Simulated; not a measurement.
# Na3B2: a trial structure relaxed, part 3 of 3

Aim: relax Na3B2 from this start, anti-A-type sesquioxide type (P-3m1, No. 164), and see where it ends.

DFT PBE, scalar-relativistic, plane waves, PAW. The steps go on from the part before.

## 4. Relaxing cell and atoms

The input, input.yaml:

```yaml
crystal:
  lattice:
    - [3.849626254, 0.0, 0.0]
    - [-1.924813127, 3.3338741311, 0.0]
    - [0.0, 0.0, 8.2811092784]
  atoms:
    - { symbol: Na, position: [0.0, 0.0, 0.0] }
    - { symbol: Na, position: [0.3333333333, 0.6666666667, 0.6869763021] }
    - { symbol: Na, position: [0.6666666667, 0.3333333333, 0.3130236979] }
    - { symbol: B, position: [0.3333333333, 0.6666666667, 0.0073166288] }
    - { symbol: B, position: [0.6666666667, 0.3333333333, 0.9926833712] }
basis:
  ecutwfc: 420
kpoints:
  mp_grid: { grid: [12, 12, 6] }
hamiltonian:
  xc: pbe
scf:
  occupations: { method: gaussian, width: 0.1 }
output:
  forces: true
  stress: true
  eigenvalues: true
  write_density: true
  write_potential: true
  elf: true
  volumetric_format: npy
relax:
  adjacent_minimum: "off"
  f_tol: 0.01
  max_steps: 80
  cell: { stress_tol: 0.05 }
```

On the command line:

```bash
> dft run input.yaml --threads 1 --pin off --max-ram 2560MiB --backend cpu --events-out ev --progress --plain --runs-dir out
```

Log:

```text
Warning: RAYON_NUM_THREADS=1 ignored (pool sized by the plan → 1); use --threads N
Engine: dft, aarch64-unknown-linux-gnu
Pseudopotentials: kind: paw
Pseudopotential: Na, paw, valence charge 9, recommended cutoff 420 eV (normal), Na.paw
Pseudopotential: B, paw, valence charge 3, recommended cutoff 420 eV (normal), B.paw
Functional definition: PBE
  parameter kappa = 0.804
  parameter beta = 0.06672455060314922
  exchange = pbe_x(kappa = kappa, mu = beta*pi^2/3)
  correlation = pbe_c(beta = beta)
Crystal: 5 atoms, lattice volume = 106.281 Å³
Basis set: ecut = 420 eV, 2067 PW (Γ), exchange–correlation on 54×54×120 points (8 copies of the dense FFT grid, shifted against one another)
Bands: 22, of which v1, the nominal top of the filled ones, is band 17 counted from 1 (16 counted from 0)
Symmetry: 12 space group operations
Space group: P-3m1 (ITA 164), of the structure as read, at distance tolerance 4.7e-5 Å
k-points: 100 of 864
Non-local potential: Na, projectors of the file, l = 0: 3, l = 1: 2, l = 2: 1
Non-local potential: B, projectors of the file, l = 0: 2, l = 1: 2, l = 2: 1
PAW form: soft (Blöchl's): semilocal exchange-correlation on the pseudo side does not see the compensation charge
PAW one-centre angular grid: Na, 110 points (default); XC on 64 Gauss nodes
PAW one-centre angular grid: B, 110 points (default); XC on 64 Gauss nodes
Initial density: superposition of atomic densities (neutral atoms: chi_scale 0, normalization atom), corrected by the library's trained network
Initial wavefunctions: pseudopotential atomic-orbital guess
Functional: x = pbe(κ = 0.804, μ = 0.2195149727645171), c = pbe(β = 0.06672455060314922)
SCF iter   1: F=—  HF=-4766.455236 eV  |F-HF|=—  |Δ(HF+E_count)|=         —  Δρ=2.66e-3  dr2=1.39e-2  ethr=1.77e-3  ⟨swp⟩=5.7  Hψ=9390  notcnv=0
preconditioner: auto → Kerker (q_TF=auto, 2.245 Å⁻¹)  [metal: Δε(μ)=0.052 eV  Ē_g=6.428 eV  σ=0.100 eV  W_gap=0.28  n_scr=22 (ndim 8)  ℏωp=10.8 eV  f_vac=0.000  D(μ)=0.64/eV (n_scr^D=2)]
SCF iter   2: F=—  HF=-4766.453643 eV  |F-HF|=—  |Δ(HF+E_count)|=   1.59e-3  Δρ=1.79e-3  dr2=7.72e-3  ethr=4.23e-5  ⟨swp⟩=1.4  Hψ=3091  notcnv=0
SCF iter   3: F=—  HF=-4766.453352 eV  |F-HF|=—  |Δ(HF+E_count)|=   2.91e-4  Δρ=7.72e-4  dr2=1.18e-3  ethr=2.34e-5  ⟨swp⟩=2.0  Hψ=2527  notcnv=0
SCF iter   4: F=—  HF=-4766.453042 eV  |F-HF|=—  |Δ(HF+E_count)|=   3.09e-4  Δρ=3.27e-4  dr2=3.04e-4  ethr=3.59e-6  ⟨swp⟩=2.6  Hψ=3431  notcnv=0  defer=1
SCF iter   5: F=—  HF=-4766.453071 eV  |F-HF|=—  |Δ(HF+E_count)|=   2.83e-5  Δρ=1.39e-4  dr2=4.20e-5  ethr=9.21e-7  ⟨swp⟩=2.0  Hψ=2677  notcnv=0  defer=1
SCF iter   6: F=—  HF=-4766.452935 eV  |F-HF|=—  |Δ(HF+E_count)|=   1.36e-4  Δρ=5.17e-5  dr2=6.78e-6  ethr=1.27e-7  ⟨swp⟩=2.0  Hψ=3502  notcnv=0  defer=1
SCF iter   7: F=—  HF=-4766.452934 eV  |F-HF|=—  |Δ(HF+E_count)|=   1.49e-6  Δρ=2.73e-5  dr2=1.13e-6  ethr=2.06e-8  ⟨swp⟩=2.9  Hψ=3577  notcnv=0
SCF iter   8: F=—  HF=-4766.452933 eV  |F-HF|=—  |Δ(HF+E_count)|=   3.58e-7  Δρ=8.25e-6  dr2=1.81e-7  ethr=3.42e-9  ⟨swp⟩=2.0  Hψ=3472  notcnv=0
SCF iter   9: F=-4766.452933 eV  HF=-4766.452933 eV  |F-HF|=1.82e-9  |Δ(HF+E_count)|=   9.55e-9  Δρ=2.58e-6  dr2=1.49e-8  ethr=3.03e-10  ⟨swp⟩=10.9  Hψ=11665  notcnv=0
SCF 1 converged in 9 iterations: F = -4766.452933 eV  dr2 = 1.49e-8
relax step   1: F+E_penalty+E_count = -4766.45293319 eV  Δ(F+E_penalty+E_count) = +0.000e0 eV  max|allowed force component| = 1.441e-2 eV/Å  Δτ_max = 0.0000 Å  P = +0.081 GPa  Ω = 106.281 Å³  (9 SCF iters, dr2 threshold 1.00e-7 eV, accepted)
Crystal: 5 atoms, lattice volume = 106.476 Å³
Basis set: ecut = 420 eV, 2079 PW (Γ), exchange–correlation on 54×54×120 points (8 copies of the dense FFT grid, shifted against one another)
Initial density: handed on by an earlier stage of this run
Initial wavefunctions: those handed on with the density
iter 1 solved again at ethr=5.50e-7 eV; its pass at ethr=3.10e-3 eV (dr2=1.81e-4 eV) is discarded
SCF iter   1: F=—  HF=-4766.453243 eV  |F-HF|=—  |Δ(HF+E_count)|=         —  Δρ=1.99e-4  dr2=1.79e-4  ethr=5.50e-7  ⟨swp⟩=2.8  Hψ=11685  notcnv=0
preconditioner: auto → Kerker (q_TF=auto, 2.244 Å⁻¹)  [metal: Δε(μ)=0.052 eV  Ē_g=6.408 eV  σ=0.100 eV  W_gap=0.28  n_scr=22 (ndim 8)  ℏωp=10.8 eV  f_vac=0.000  D(μ)=0.65/eV (n_scr^D=2)]
SCF iter   2: F=—  HF=-4766.453228 eV  |F-HF|=—  |Δ(HF+E_count)|=   1.48e-5  Δρ=1.17e-4  dr2=9.36e-5  ethr=5.42e-7  ⟨swp⟩=1.0  Hψ=2200  notcnv=0
SCF iter   3: F=—  HF=-4766.453074 eV  |F-HF|=—  |Δ(HF+E_count)|=   1.54e-4  Δρ=3.71e-5  dr2=8.85e-6  ethr=2.84e-7  ⟨swp⟩=1.4  Hψ=2244  notcnv=0
SCF iter   4: F=—  HF=-4766.453071 eV  |F-HF|=—  |Δ(HF+E_count)|=   2.68e-6  Δρ=2.02e-5  dr2=6.45e-7  ethr=2.68e-8  ⟨swp⟩=1.4  Hψ=2246  notcnv=0
SCF iter   5: F=—  HF=-4766.453071 eV  |F-HF|=—  |Δ(HF+E_count)|=   2.29e-7  Δρ=8.19e-6  dr2=1.30e-7  ethr=1.95e-9  ⟨swp⟩=2.0  Hψ=3504  notcnv=0
SCF iter   6: F=-4766.453071 eV  HF=-4766.453071 eV  |F-HF|=2.54e-9  |Δ(HF+E_count)|=   1.88e-8  Δρ=2.66e-6  dr2=1.24e-8  ethr=1.91e-10  ⟨swp⟩=7.1  Hψ=11247  notcnv=0
SCF 2 converged in 6 iterations: F = -4766.453071 eV  dr2 = 1.24e-8
relax step   2: F+E_penalty+E_count = -4766.45307072 eV  Δ(F+E_penalty+E_count) = -1.375e-4 eV  max|allowed force component| = 8.137e-3 eV/Å  Δτ_max = 0.0041 Å  P = +0.035 GPa  Ω = 106.476 Å³  energy of the carried Pulay correction = -5.172e-5 eV  (6 SCF iters, dr2 threshold 6.30e-8 eV, accepted)
Crystal: 5 atoms, lattice volume = 106.707 Å³
iter 1 solved again at ethr=1.29e-7 eV; its pass at ethr=3.10e-3 eV (dr2=4.27e-5 eV) is discarded
SCF iter   1: F=—  HF=-4766.453191 eV  |F-HF|=—  |Δ(HF+E_count)|=         —  Δρ=9.53e-5  dr2=3.96e-5  ethr=1.29e-7  ⟨swp⟩=2.0  Hψ=11726  notcnv=0
preconditioner: auto → Kerker (q_TF=auto, 2.244 Å⁻¹)  [metal: Δε(μ)=0.051 eV  Ē_g=6.404 eV  σ=0.100 eV  W_gap=0.27  n_scr=22 (ndim 8)  ℏωp=10.8 eV  f_vac=0.000  D(μ)=0.65/eV (n_scr^D=2)]
SCF iter   2: F=—  HF=-4766.453055 eV  |F-HF|=—  |Δ(HF+E_count)|=   1.35e-4  Δρ=5.76e-5  dr2=2.06e-5  ethr=1.20e-7  ⟨swp⟩=1.0  Hψ=2200  notcnv=0
SCF iter   3: F=—  HF=-4766.453050 eV  |F-HF|=—  |Δ(HF+E_count)|=   5.76e-6  Δρ=1.76e-5  dr2=1.86e-6  ethr=6.25e-8  ⟨swp⟩=1.8  Hψ=2300  notcnv=0
SCF iter   4: F=—  HF=-4766.453050 eV  |F-HF|=—  |Δ(HF+E_count)|=   9.60e-7  Δρ=7.93e-6  dr2=1.49e-7  ethr=5.63e-9  ⟨swp⟩=1.5  Hψ=2256  notcnv=0
SCF iter   5: F=—  HF=-4766.453050 eV  |F-HF|=—  |Δ(HF+E_count)|=   3.75e-8  Δρ=4.48e-6  dr2=2.75e-8  ethr=4.51e-10  ⟨swp⟩=2.0  Hψ=3347  notcnv=0
SCF iter   6: F=-4766.453050 eV  HF=-4766.453050 eV  |F-HF|=5.67e-10  |Δ(HF+E_count)|=   8.01e-9  Δρ=1.30e-6  dr2=3.51e-9  ethr=4.83e-11  ⟨swp⟩=6.8  Hψ=10454  notcnv=0
SCF 3 converged in 6 iterations: F = -4766.453050 eV  dr2 = 3.51e-9
relax step   3: F+E_penalty+E_count = -4766.45305043 eV  Δ(F+E_penalty+E_count) = +2.029e-5 eV  max|allowed force component| = 1.761e-3 eV/Å  Δτ_max = 0.0022 Å  P = +0.001 GPa  Ω = 106.707 Å³  energy of the carried Pulay correction = -1.132e-4 eV  (6 SCF iters, dr2 threshold 1.59e-8 eV, accepted)
Initial wavefunctions: pseudopotential atomic-orbital guess (no wavefunctions were taken with the density)
iter 1 solved again at ethr=1.04e-7 eV; its pass at ethr=3.10e-3 eV (dr2=3.44e-5 eV) is discarded
SCF iter   1: F=—  HF=-4766.452686 eV  |F-HF|=—  |Δ(HF+E_count)|=         —  Δρ=1.72e-4  dr2=8.05e-7  ethr=1.04e-7  ⟨swp⟩=3.0  Hψ=14207  notcnv=0
preconditioner: auto → Kerker (q_TF=auto, 2.244 Å⁻¹)  [metal: Δε(μ)=0.051 eV  Ē_g=6.407 eV  σ=0.100 eV  W_gap=0.27  n_scr=22 (ndim 8)  ℏωp=10.8 eV  f_vac=0.000  D(μ)=0.65/eV (n_scr^D=2)]
SCF iter   2: F=—  HF=-4766.453006 eV  |F-HF|=—  |Δ(HF+E_count)|=   3.20e-4  Δρ=8.70e-5  dr2=1.70e-7  ethr=2.44e-9  ⟨swp⟩=2.4  Hψ=3753  notcnv=0
SCF iter   3: F=—  HF=-4766.453156 eV  |F-HF|=—  |Δ(HF+E_count)|=   1.50e-4  Δρ=8.30e-6  dr2=4.63e-9  ethr=5.15e-10  ⟨swp⟩=2.0  Hψ=3538  notcnv=0
SCF iter   4: F=—  HF=-4766.453157 eV  |F-HF|=—  |Δ(HF+E_count)|=   1.31e-6  Δρ=8.52e-7  dr2=1.54e-9  ethr=1.40e-11  ⟨swp⟩=2.0  Hψ=3626  notcnv=0
SCF iter   5: F=—  HF=-4766.453157 eV  |F-HF|=—  |Δ(HF+E_count)|=   7.56e-9  Δρ=3.11e-7  dr2=7.33e-10  ethr=4.66e-12  ⟨swp⟩=1.2  Hψ=2222  notcnv=0
SCF iter   6: F=-4766.453157 eV  HF=-4766.453157 eV  |F-HF|=1.09e-11  |Δ(HF+E_count)|=  9.64e-11  Δρ=1.33e-7  dr2=3.92e-11  ethr=1.00e-12  ⟨swp⟩=5.0  Hψ=9541  notcnv=0
SCF 4 converged in 6 iterations: F = -4766.453157 eV  dr2 = 3.92e-11
relax step   4: F+E_penalty+E_count = -4766.45315708 eV  Δ(F+E_penalty+E_count) = -1.066e-4 eV  max|allowed force component| = 1.743e-3 eV/Å  Δτ_max = 0.0000 Å  P = +0.002 GPa  Ω = 106.707 Å³  stress off target by 7.14e-3 GPa  SCF on the basis re-selected at this cell (its energy is not comparable with the rows above)  (6 SCF iters)
basis re-selected at this cell: Δ(F+E_penalty+E_count) = -1.066e-4 eV, ΔP = +0.001 GPa vs the last step (what re-selecting the basis moved, of the pressure what is left beyond the Pulay correction that the steps carried, after the strain that the cell walked since its last selection, with what the two solves' SCF thresholds leave and, on support functions, any second-order correction that the steps lacked; it is no measure of the basis error at this ecutwfc). This SCF's stress stands 7.14e-3 GPa from its target on what of the cell is left free (relax.cell.stress_tol is 5.00e-2 GPa) and its largest allowed force component is 1.74e-3 eV/Å (relax.f_tol is 1.00e-2 eV/Å): within both
SCF converged after 6 iterations
Free energy (F): -4766.453157 eV
Harris-Foulkes:  -4766.453157 eV  (|F-HF|=1.09e-11)
Internal energy: -4766.449908 eV  (E = F + TS)
E sigma→0 (E₀):  -4766.451532 eV
Entropy (-TS):   -0.003249 eV (-0.650 meV/atom)
Fermi energy:    3.173972 eV
--- Per-component energies (eV) ---
  E_band       = -675.463007
  E_kinetic    = 445.692155
  E_local      = -4515.451850  (includes V_loc(G=0)·N_el)
  E_nonlocal   = 371.824478
  E_hartree    = 1682.885308
  E_xc         = -176.254872
  E_vxc        = -220.170190  (∫ρ·V_xc dr)
  E_paw        = -945.766559  (= ΣΔE_a)
  E_vpaw       = -123.128254  (= ΣTr[D̂ρ^β])
  E_aug_tail   = -0.000118  (compensation charges beyond the density's cutoff)
  E_ewald      = -1629.378448
  E_smearing   = -0.003249  (= −TS)
  E_closure    = -0.000000  (closes the sum)
  Σ components = -4766.453157   (vs F -4766.453157, Δ=0.00e0)
--- Forces (eV/Å), atoms counted from 1 ---
  atom   1  Na     0.00000000     0.00000000     0.00000000
  atom   2  Na     0.00000000     0.00000000    -0.00174338
  atom   3  Na    -0.00000000    -0.00000000     0.00174338
  atom   4  B      0.00000000    -0.00000000     0.00157563
  atom   5  B      0.00000000     0.00000000    -0.00157563
  max |Σ_I F_I| component: 3.93e-17 eV/Å
--- Stress (GPa, compression-positive) ---
        0.006891       0.000000      -0.000000
       -0.000000       0.006891       0.000000
        0.000000       0.000000      -0.007137
  P = ⅓ Tr σ = 0.0022 GPa (0.022 kbar)
--- Band table (eV; the first three rows and the last of 100) ---
  k-point 0: bands = ["-49.6484", "-49.6477", "-47.9424", "-21.5752", "-21.5752", "-21.5731", "-21.5731", "-21.5493", "-21.5351", "-19.9374", "-19.9374", "-19.8971", "-5.6981", "0.1284", "0.9768", "2.4012", "2.4012", "4.5761", "5.4605", "6.6641", "7.5910", "7.5910"]
  k-point 1: bands = ["-49.6484", "-49.6477", "-47.9424", "-21.5752", "-21.5752", "-21.5731", "-21.5731", "-21.5494", "-21.5351", "-19.9374", "-19.9374", "-19.8971", "-5.6971", "-0.0140", "1.2398", "2.4012", "2.4012", "4.5596", "4.8699", "7.3163", "7.5914", "7.5914"]
  k-point 2: bands = ["-49.6484", "-49.6477", "-47.9424", "-21.5752", "-21.5752", "-21.5731", "-21.5731", "-21.5494", "-21.5351", "-19.9374", "-19.9374", "-19.8971", "-5.6950", "-0.1995", "1.7471", "2.4012", "2.4012", "4.0013", "4.6001", "7.5924", "7.5924", "7.8982"]
  k-point 99: bands = ["-49.6472", "-49.6472", "-47.9408", "-21.5902", "-21.5883", "-21.5883", "-21.5857", "-21.5387", "-21.5387", "-19.9823", "-19.9823", "-19.8902", "-2.7081", "-2.7081", "0.1906", "3.1070", "3.1070", "4.8526", "5.9525", "5.9525", "7.1442", "8.2255"]
--- Relaxed structure (3 steps of the walk, 3 accepted, 1 SCFs on fresh bases) ---
  F+E_penalty+E_count = -4766.45315708 eV   max|allowed force component| = 1.743e-3 eV/Å   (the final SCF, on the basis selected at the relaxed cell)
  cell:  # Å, volume = 106.7074 Å³
    - [3.8506280852418016, 0.0, 0.0]
    - [-1.9253140426209008, 3.334741742345231, 5.5576105987398996e-33]
    - [0.0, 1.3804714540975004e-32, 8.309996977737665]
  atoms:
    - { symbol: Na, position: [3.2597244950975335e-35, 3.851235067012462e-35, 0.0] }
    - { symbol: Na, position: [0.33333333333333337, 0.6666666666666667, 0.686743879499163] }
    - { symbol: Na, position: [0.6666666666666667, 0.33333333333333337, 0.31325612050083707] }
    - { symbol: B, position: [0.33333333333333337, 0.6666666666666667, 0.006934534012909848] }
    - { symbol: B, position: [0.6666666666666667, 0.33333333333333337, 0.9930654659870902] }
```

Run time: 56 s. Hardware: 1 thread of Arm Neoverse V1, shared host; peak memory 0.47 GiB.

Step by step:

| step | energy from step 1 (eV/cell) | largest force component (eV/Å) | pressure (GPa) | volume (Å³) |
| --- | --- | --- | --- | --- |
| 1 | 0.0000 | 0.0144 | 0.08 | 106.28 |
| 2 | -0.0001 | 0.0081 | 0.04 | 106.48 |
| 3 | -0.0001 | 0.0018 | 0.00 | 106.71 |
| 4 | -0.0002 | 0.0017 | 0.00 | 106.71 |

Step 1 is the start. Step 4 repeats the geometry before it on a plane-wave basis chosen anew for that cell, so its energy need not be comparable with the rows above.

|  | before | after | change |
| --- | --- | --- | --- |
| a (Å) | 3.850 | 3.851 | 0.0 % |
| b (Å) | 3.850 | 3.851 | 0.0 % |
| c (Å) | 8.281 | 8.310 | +0.3 % |
| volume (Å³/atom) | 21.26 | 21.34 | +0.4 % |
| shortest distance (Å) | 2.223 | 2.224 | 0.0 % |
| space group (0.01 Å) | P-3m1 | P-3m1 | same |

Forces and stress were held to the start's 12 operations: a distortion of lower symmetry was not tested.

Density in a lattice plane of the grid's cell (edges 3.85 and 3.85 Å, at 0.000 of the third edge), which holds Na and B.

Ten even steps from '0' (0.20 e/Å³) to '9' (20.80 e/Å³):
```
863100000000000000001368
421000000000000000001345
100000000000000000000121
000000000000000000000000
000000000000000000000000
000000000000000000000000
000000000000000000000000
000000000000000000000000
000000000000000000000000
000000000000000000000000
000000000000000000000000
000000000000000000000000
000000000000000000000000
000000000000000000000000
000000000000000000000000
000000000000000000000000
112100000000000000000000
454310000000000000000012
886310000000000000000136
985200000000000000000258
```
Columns run along the first of these edges and rows up along the second, over one cell in 24 and 20 even steps from the bottom left corner. Atoms in the plane (fractional): Na at (0.00, 0.00), B at (0.33, 0.67), B at (0.67, 0.33).

ELF in the same plane.

Ten even steps from ' ' (0.00) to '@' (0.92):
```
--==**++--  ..==##@@@@@@@@@@%%**--..  --++++==--
++**++::....--**%%@@@@@@@@@@##++::  ..==++**++++
**==::  ..--**##%%%%%%%%%%%%**==..  ..--++******
::..  ..--********++++++******==..    ::--====--
    ::==****++--......--++****==::      ......  
::==**####++::      ..--**####**==::..        ..
##%%%%%%##==..      ::**%%%%%%##**==--::::--==++
@@@@@@@@##==..    --**%%@@@@@@%%%%##**++****##%%
@@@@@@@@##++::::==##@@@@@@@@@@@@%%##****##%%@@@@
@@@@@@@@##**++**##@@@@@@@@@@@@@@##**++**##@@@@@@
@@@@@@%%##****##%%@@@@@@@@@@@@##==::::++##@@@@@@
@@%%##****++**##%%%%@@@@@@%%**--    ..==##@@@@@@
##++==--::::--==**##%%%%%%**::      ..==##%%%%%%
::..        ..::==**####**--..      ::++####**==
    ......      ::==****++--......--++****==::  
::--====--::    ..==******++++++********--..  ..
********++--..  ..==**%%%%%%%%%%%%##**--..  ::==
++++++**++==..  ::++##@@@@@@@@@@%%**--....::++**
----==++++--  ..--**%%@@@@@@@@@@##==..  --++**==
..::==++==::  ::++%%@@@@@@@@@@%%++::  ::==++==::
```
Columns run along the first of these edges and rows up along the second, over one cell in 24 and 20 even steps from the bottom left corner. Atoms in the plane (fractional): Na at (0.00, 0.00), B at (0.33, 0.67), B at (0.67, 0.33).

Both are smooth fields of the valence electrons: close to the nuclei they are not physical.

The highest ELF values outside the cores: 0.92 on the B–B line, 1.1 Å from B; 0.69 between the atoms, 2.2 Å from Na.

## 5. Results

This closing draws on all 3 parts. Changes of volume or cell count from the first structure of part 1.

Formation energies count from the elements, computed with the same settings in runs not shown here.

```
                          quantity                                                                       value
                              cell  a = 3.851 Å, b = 3.851 Å, c = 8.310 Å, α = 90.00°, β = 90.00°, γ = 120.00°
                       space group                                                             P-3m1 (No. 164)
                            volume                                                               21.34 Å³/atom
                   gap on the mesh                                                                none (metal)
formation energy from the elements                                                              +0.925 eV/atom
```

The space group stayed P-3m1, and from the first guess the volume went from 14.68 to 21.34 Å³/atom. The formation energy of +0.92 eV/atom is positive, so the elements lie lower than this structure; another structure of the compound can lie lower.
